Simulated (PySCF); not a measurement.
# FeBr4−: ligand-field states, spin distribution

What do calculations give for the ligand-field states, spin distribution of FeBr4−?

Programs: PySCF 2.14.0, with routines of our own; each step states its level. All values are computed. Atoms count from 0.

## (1) The system as given

5 atoms, charge -1, states of the metal's open shell are computed; geometry from: model start, shaken.

## (2) Relaxing the molecule at PBE0-D3(BJ)/def2-SVP

What the job is given:

```
{"job": {"xc": "PBE0", "basis": "def2-SVP", "d3": "d3bj", "grid": 1, "maxiter": 45, "kind": "geom"}, "charge": -1, "metal": "Fe", "open_shell": "d5"}
Fe     0.000020     0.004480    -0.004110
Br     1.363620     1.370160     1.362110
Br    -1.376080    -1.356880     1.369600
Br    -1.386290     1.384330    -1.371630
Br     1.378560    -1.390940    -1.377420
```

On the command line:

```
$ OMP_NUM_THREADS=1 python lf_run.py task.json out
```

This one command runs all jobs of the session in turn.

Standard output:

```text
step   0  E = -11557.84017773  max force = 0.004868
step   1  E = -11557.84033618  max force = 0.000666
step   2  E = -11557.84033313  max force = 0.000179
step   3  E = -11557.84033615  max force = 0.000062
optimisation converged
```

Wall time 3.4 min (1 thread of Arm Neoverse V2, shared host); peak memory 0.95 GiB.

Step by step:

| step | energy from step 0 (eV) | largest force component (eV/Å) |
| --- | --- | --- |
| 0 | 0.0000 | 0.2503 |
| 1 | -0.0043 | 0.0342 |
| 2 | -0.0042 | 0.0092 |
| 3 | -0.0043 | 0.0032 |

Close pairs (by a distance rule), those that changed most:

| bond | before (Å) | after (Å) | change (Å) |
| --- | --- | --- | --- |
| Fe0–Br4 | 2.394 | 2.356 | -0.038 |
| Fe0–Br3 | 2.387 | 2.356 | -0.030 |
| Fe0–Br2 | 2.374 | 2.356 | -0.017 |
| Fe0–Br1 | 2.365 | 2.356 | -0.008 |


| at the end point | value |
| --- | --- |
| point group (found at 0.08 Å tolerance) | Td |
| rotational constants (GHz, main isotopes) | 0.433, 0.433, 0.432 |
| ⟨S²⟩ | 8.760 |

## (3) Ligand-field states: state-averaged CASSCF in dichloromethane

What the job is given:

```
{"job": {"kind": "lf", "basis": {"metal": "x2c-TZVPall", "ligand": "x2c-SVPall"}, "nevpt": true, "solvent": "dichloromethane"}, "charge": -1, "metal": "Fe", "open_shell": "d5"}
Fe     0.000000     0.000000     0.000000
Br     1.360361     1.360361     1.360361
Br     1.360361    -1.360361    -1.360361
Br    -1.360361    -1.360361     1.360361
Br    -1.360361     1.360361    -1.360361
```

Method: state-averaged CASSCF of the metal d shell, SC-NEVPT2 on the averaged canonical orbitals, state-interaction spin-orbit coupling.

Standard output:

```text
basis functions 176, electrons 167, active (5e, 5o)
stage 1: DIIS on the effective Fock matrix, level shift 0.30
cycle   1  E = -11680.4588730755  dE = -1.168e+04  max|g| = 3.211e+00
cycle   2  E = -11685.6327674479  dE = -5.174e+00  max|g| = 1.605e+00
cycle   3  E = -11687.2114146965  dE = -1.579e+00  max|g| = 1.021e+00
cycle   4  E = -11685.4705282428  dE =  1.741e+00  max|g| = 1.199e+00
cycle   5  E = -11683.5591716121  dE =  1.911e+00  max|g| = 1.711e+00
cycle   6  E = -11682.3836015984  dE =  1.176e+00  max|g| = 2.028e+00
cycle   7  E = -11686.4453310721  dE = -4.062e+00  max|g| = 6.689e-01
cycle   8  E = -11686.7251580909  dE = -2.798e-01  max|g| = 4.057e-01
cycle   9  E = -11687.0859305590  dE = -3.608e-01  max|g| = 2.038e-01
cycle  10  E = -11686.6670031960  dE =  4.189e-01  max|g| = 4.462e-01
cycle  11  E = -11687.0094593014  dE = -3.425e-01  max|g| = 4.017e-01
cycle  12  E = -11686.7063313163  dE =  3.031e-01  max|g| = 4.010e-01
cycle  13  E = -11687.0789656011  dE = -3.726e-01  max|g| = 2.930e-01
cycle  14  E = -11686.7893164312  dE =  2.896e-01  max|g| = 3.684e-01
cycle  15  E = -11687.0533035371  dE = -2.640e-01  max|g| = 3.730e-01
stage 2: quasi-Newton rotations from the point of smallest gradient
cycle  17  E = -11687.1880237860  dE = -1.021e-01  max|g| = 3.211e-01
cycle  18  E = -11687.3419901569  dE = -1.540e-01  max|g| = 1.893e-01
cycle  20  E = -11687.3836209895  dE = -4.163e-02  max|g| = 3.154e-01
cycle  21  E = -11687.4572828602  dE = -7.366e-02  max|g| = 3.968e-02
cycle  22  E = -11687.4608599485  dE = -3.577e-03  max|g| = 1.595e-02
cycle  23  E = -11687.4614375164  dE = -5.776e-04  max|g| = 1.093e-02
cycle  24  E = -11687.4618259745  dE = -3.885e-04  max|g| = 1.518e-03
cycle  25  E = -11687.4618303056  dE = -4.331e-06  max|g| = 4.003e-04
cycle  26  E = -11687.4618309301  dE = -6.245e-07  max|g| = 1.132e-04
cycle  27  E = -11687.4618309861  dE = -5.599e-08  max|g| = 2.792e-05
cycle  28  E = -11687.4618309894  dE = -3.298e-09  max|g| = 1.645e-05
cycle  29  E = -11687.4618309898  dE = -4.111e-10  max|g| = 3.462e-06
converged average energy = -11687.4618309898

 mult deg   label        CASSCF/cm-1   NEVPT2/cm-1
   6   1   6A1                 0.0           0.0
   4   3   4T1             28124.4       21823.4
   4   3   4T2             29406.1       25961.9
   4   2   4E              30459.8       27782.1
   4   1   4A1             30535.9       28122.6
   4   3   4T2             36473.0       30203.6
   2   3   2T2             40062.3       30309.3
   4   2   4E              38423.8       33769.7
   2   1   2A2             40830.3       34646.3
   4   3   4T1             37614.5       35762.7
   2   3   2T1             41825.1       36158.4
   2   3   2T2             41949.9       37119.7
   2   2   2E              42382.7       38319.0
   2   3   2T2             46397.4       39911.2
   2   2   2E              47437.2       39956.6
   2   1   2A1             43496.8       40827.8
   2   3   2T1             49404.6       42192.4
   4   3   4T1             50072.0       43199.5
   2   3   2T2             51238.0       45313.5
   4   1   4A2             53301.3       46368.1
   2   3   2T1             52727.9       47134.2
   2   1   2A1             54318.9       47210.8
   4   3   4T2             52744.5       47483.4
   2   1   2A2             51324.0       47591.0
   2   2   2E              53750.3       48136.0
   2   3   2T1             54423.3       49668.5
   2   3   2T2             57896.8       50464.2
   2   3   2T2             55816.8       51120.1
   2   2   2E              56113.2       51397.3
   2   3   2T1             56531.9       52464.1
   2   3   2T1             59513.9       52557.7
   2   1   2A2             59957.4       53485.0
   2   1   2A1             64906.1       54999.8
   2   3   2T2             59894.7       57841.2
   2   2   2E              72325.3       61867.2
   2   3   2T2             73020.3       63232.0
   2   2   2E              79936.9       68096.2
   2   3   2T1             79860.2       68701.1
   2   1   2A1             80317.7       70047.4
   2   3   2T2             80624.2       70178.7
   2   3   2T1             97670.9       81295.7
   2   2   2E             104947.5       86992.6
   2   3   2T2            106342.6       88773.7

spin-orbit levels / cm-1
      0.01  x6  6A1 1.00
  21781.21  x2  4T1 1.00
  21798.65  x4  4T1 1.00
  21833.29  x4  4T1 1.00
  21863.61  x2  4T1 1.00
  25900.18  x4  4T2 1.00
  25902.88  x2  4T2 1.00
  25995.22  x4  4T2 1.00
  26045.21  x2  4T2 1.00
  27773.73  x2  4E 1.00
  27778.80  x4  4E 1.00
  27784.31  x2  4E 1.00
  28120.64  x4  4A1 1.00
  29989.10  x2  4T2 0.96 2T2 0.03
  30031.51  x4  4T2 0.71 2T2 0.29
  30297.74  x4  4T2 0.99
  30320.01  x2  4T2 1.00
  30327.00  x4  2T2 0.70 4T2 0.29
  30500.22  x2  2T2 0.96 4T2 0.03
```

Wall time 36 s (1 thread of Arm Neoverse V2, shared host); peak memory 0.59 GiB.

In short:

| quantity | value |
| --- | --- |
| spin-orbit constant ζ | 332 cm⁻¹ |

Powder susceptibility:

| T (K) | χT (cm³ K/mol) | μ(eff) |
| --- | --- | --- |
| 2 | 4.385 | 5.92 |
| 5 | 4.385 | 5.92 |
| 10 | 4.385 | 5.92 |
| 20 | 4.385 | 5.92 |
| 30 | 4.385 | 5.92 |
| 50 | 4.385 | 5.92 |
| 75 | 4.385 | 5.92 |
| 100 | 4.385 | 5.92 |
| 150 | 4.385 | 5.92 |
| 200 | 4.385 | 5.92 |
| 250 | 4.385 | 5.92 |
| 300 | 4.385 | 5.92 |

Orbitals, density, ELF and potential are computed afterwards from the orbital file.

The spin density lies nearest to Fe0 90 %.

## (4) Spin distribution: unrestricted DFT, spin states

What the job is given:

```
{"job": {"kind": "spin", "xc": "BP86"}, "charge": -1, "metal": "Fe", "open_shell": "d5"}
Fe     0.000000     0.000000     0.000000
Br     1.360361     1.360361     1.360361
Br     1.360361    -1.360361    -1.360361
Br    -1.360361    -1.360361     1.360361
Br    -1.360361     1.360361    -1.360361
```

Method: unrestricted DFT energies of the spin multiplicities at one geometry, beside CASSCF and NEVPT2 of the metal shell.

Standard output:

```text
multiplicity 6
final grid: 65552 points
cycle   1  E = -11693.7009145276  dE =  4.054e+00  |g| = 3.773e+00  |ddm| = 2.078e+00
cycle   2  E = -11661.3833560830  dE =  3.232e+01  |g| = 9.301e+00  |ddm| = 1.670e+01
cycle   3  E = -11687.2488642445  dE = -2.587e+01  |g| = 4.430e+00  |ddm| = 1.426e+01
cycle   4  E = -11690.8459470174  dE = -3.597e+00  |g| = 4.826e+00  |ddm| = 7.326e+00
cycle   5  E = -11690.4373617932  dE =  4.086e-01  |g| = 4.942e+00  |ddm| = 7.324e-01
cycle   6  E = -11690.5447775501  dE = -1.074e-01  |g| = 4.936e+00  |ddm| = 3.552e-01
cycle   7  E = -11690.7874462015  dE = -2.427e-01  |g| = 4.840e+00  |ddm| = 1.487e+00
cycle   8  E = -11690.9569751622  dE = -1.695e-01  |g| = 4.776e+00  |ddm| = 1.603e+00
cycle   9  E = -11690.9160593026  dE =  4.092e-02  |g| = 4.792e+00  |ddm| = 5.753e-01
cycle  10  E = -11690.2582326359  dE =  6.578e-01  |g| = 4.986e+00  |ddm| = 1.697e+00
[... 3 cycles left out ...]
cycle  14  E = -11696.9716451566  dE = -3.908e+00  |g| = 1.546e+00  |ddm| = 2.498e+00
cycle  15  E = -11697.4911433852  dE = -5.195e-01  |g| = 8.773e-01  |ddm| = 2.320e+00
cycle  16  E = -11697.8392293910  dE = -3.481e-01  |g| = 3.504e-01  |ddm| = 1.443e+00
cycle  17  E = -11697.8667605165  dE = -2.753e-02  |g| = 1.462e-01  |ddm| = 2.409e-01
cycle  18  E = -11697.8741328188  dE = -7.372e-03  |g| = 5.100e-02  |ddm| = 1.729e-01
cycle  19  E = -11697.8752345451  dE = -1.102e-03  |g| = 2.009e-02  |ddm| = 6.752e-02
cycle  20  E = -11697.8753807214  dE = -1.462e-04  |g| = 9.801e-03  |ddm| = 2.889e-02
cycle  21  E = -11697.8754084111  dE = -2.769e-05  |g| = 3.281e-03  |ddm| = 7.568e-03
cycle  22  E = -11697.8754123067  dE = -3.896e-06  |g| = 1.550e-03  |ddm| = 3.851e-03
cycle  23  E = -11697.8754130112  dE = -7.045e-07  |g| = 5.622e-04  |ddm| = 1.138e-03
converged SCF energy = -11697.8754130112
multiplicity 2
final grid: 65552 points
cycle   1  E = -11694.9607231734  dE =  2.675e+00  |g| = 3.162e+00  |ddm| = 1.999e+00
cycle   2  E = -11676.5069140412  dE =  1.845e+01  |g| = 6.665e+00  |ddm| = 1.096e+01
cycle   3  E = -11697.4197927145  dE = -2.091e+01  |g| = 1.008e+00  |ddm| = 1.072e+01
cycle   4  E = -11697.5661155276  dE = -1.463e-01  |g| = 6.994e-01  |ddm| = 2.049e+00
cycle   5  E = -11697.2394722941  dE =  3.266e-01  |g| = 1.363e+00  |ddm| = 2.078e+00
cycle   6  E = -11697.7304159226  dE = -4.909e-01  |g| = 4.569e-01  |ddm| = 1.533e+00
cycle   7  E = -11697.7921216003  dE = -6.171e-02  |g| = 1.458e-01  |ddm| = 6.186e-01
cycle   8  E = -11697.7767334006  dE =  1.539e-02  |g| = 1.749e-01  |ddm| = 1.222e+00
cycle   9  E = -11697.8033351421  dE = -2.660e-02  |g| = 1.035e-01  |ddm| = 1.100e+00
cycle  10  E = -11697.8077563686  dE = -4.421e-03  |g| = 4.480e-02  |ddm| = 2.103e-01
[... 20 cycles left out ...]
cycle  31  E = -11697.8192471498  dE = -5.441e-04  |g| = 2.669e-02  |ddm| = 9.074e-02
cycle  32  E = -11697.8200302829  dE = -7.831e-04  |g| = 1.214e-02  |ddm| = 1.339e-01
cycle  33  E = -11697.8202505187  dE = -2.202e-04  |g| = 5.848e-03  |ddm| = 6.404e-02
cycle  34  E = -11697.8202954246  dE = -4.491e-05  |g| = 4.761e-03  |ddm| = 1.802e-02
cycle  35  E = -11697.8203796721  dE = -8.425e-05  |g| = 3.844e-03  |ddm| = 3.071e-02
cycle  36  E = -11697.8204549223  dE = -7.525e-05  |g| = 3.395e-03  |ddm| = 2.743e-02
cycle  37  E = -11697.8206372803  dE = -1.824e-04  |g| = 5.725e-03  |ddm| = 7.488e-02
cycle  38  E = -11697.8207534498  dE = -1.162e-04  |g| = 3.575e-03  |ddm| = 4.625e-02
cycle  39  E = -11697.8207643370  dE = -1.089e-05  |g| = 3.189e-03  |ddm| = 6.971e-03
cycle  40  E = -11697.8208774892  dE = -1.132e-04  |g| = 3.156e-03  |ddm| = 4.923e-02
SCF not converged, last energy = -11697.8208774892
restart with level shift 0.25
final grid: 65552 points
cycle   1  E = -11697.6736361997  dE = -3.812e-02  |g| = 7.170e-01  |ddm| = 8.270e-01
cycle   2  E = -11696.7849137759  dE =  8.887e-01  |g| = 2.002e+00  |ddm| = 1.171e+00
cycle   3  E = -11697.6197601247  dE = -8.348e-01  |g| = 7.343e-01  |ddm| = 4.725e-01
cycle   4  E = -11697.8024876623  dE = -1.827e-01  |g| = 9.098e-02  |ddm| = 3.430e-01
cycle   5  E = -11697.8074089874  dE = -4.921e-03  |g| = 2.635e-02  |ddm| = 8.449e-02
cycle   6  E = -11697.8079642321  dE = -5.552e-04  |g| = 7.706e-03  |ddm| = 3.638e-02
cycle   7  E = -11697.8081753308  dE = -2.111e-04  |g| = 5.944e-03  |ddm| = 2.198e-02
cycle   8  E = -11697.8083377406  dE = -1.624e-04  |g| = 4.752e-03  |ddm| = 1.860e-02
cycle   9  E = -11697.8084913407  dE = -1.536e-04  |g| = 5.190e-03  |ddm| = 1.782e-02
cycle  10  E = -11697.8086133781  dE = -1.220e-04  |g| = 6.763e-03  |ddm| = 1.487e-02
...
cycle  51  E = -11697.8171473173  dE = -1.575e-04  |g| = 1.268e-02  |ddm| = 1.476e-02
cycle  52  E = -11697.8172975060  dE = -1.502e-04  |g| = 1.326e-02  |ddm| = 1.447e-02
cycle  53  E = -11697.8174625786  dE = -1.651e-04  |g| = 1.291e-02  |ddm| = 1.505e-02
cycle  54  E = -11697.8176075961  dE = -1.450e-04  |g| = 1.357e-02  |ddm| = 1.386e-02
cycle  55  E = -11697.8177147745  dE = -1.072e-04  |g| = 1.581e-02  |ddm| = 1.202e-02
cycle  56  E = -11697.8177664571  dE = -5.168e-05  |g| = 1.950e-02  |ddm| = 9.277e-03
cycle  57  E = -11697.8178505180  dE = -8.406e-05  |g| = 2.008e-02  |ddm| = 9.202e-03
cycle  58  E = -11697.8178373315  dE =  1.319e-05  |g| = 2.338e-02  |ddm| = 6.002e-03
cycle  59  E = -11697.8177471899  dE =  9.014e-05  |g| = 2.803e-02  |ddm| = 5.027e-03
cycle  60  E = -11697.8179086689  dE = -1.615e-04  |g| = 2.324e-02  |ddm| = 9.257e-03
SCF not converged, last energy = -11697.8179086689
```

Wall time 2.1 min (1 thread of Arm Neoverse V2, shared host); peak memory 1 GiB.

Diagnosis: The job runs 3 SCFs, and not all converged: the worst ends at a gradient of 2.3e-02 after 60 cycles. Numbers from the part that failed are no properties of the molecule.

(Continued in part 2 of 3.)
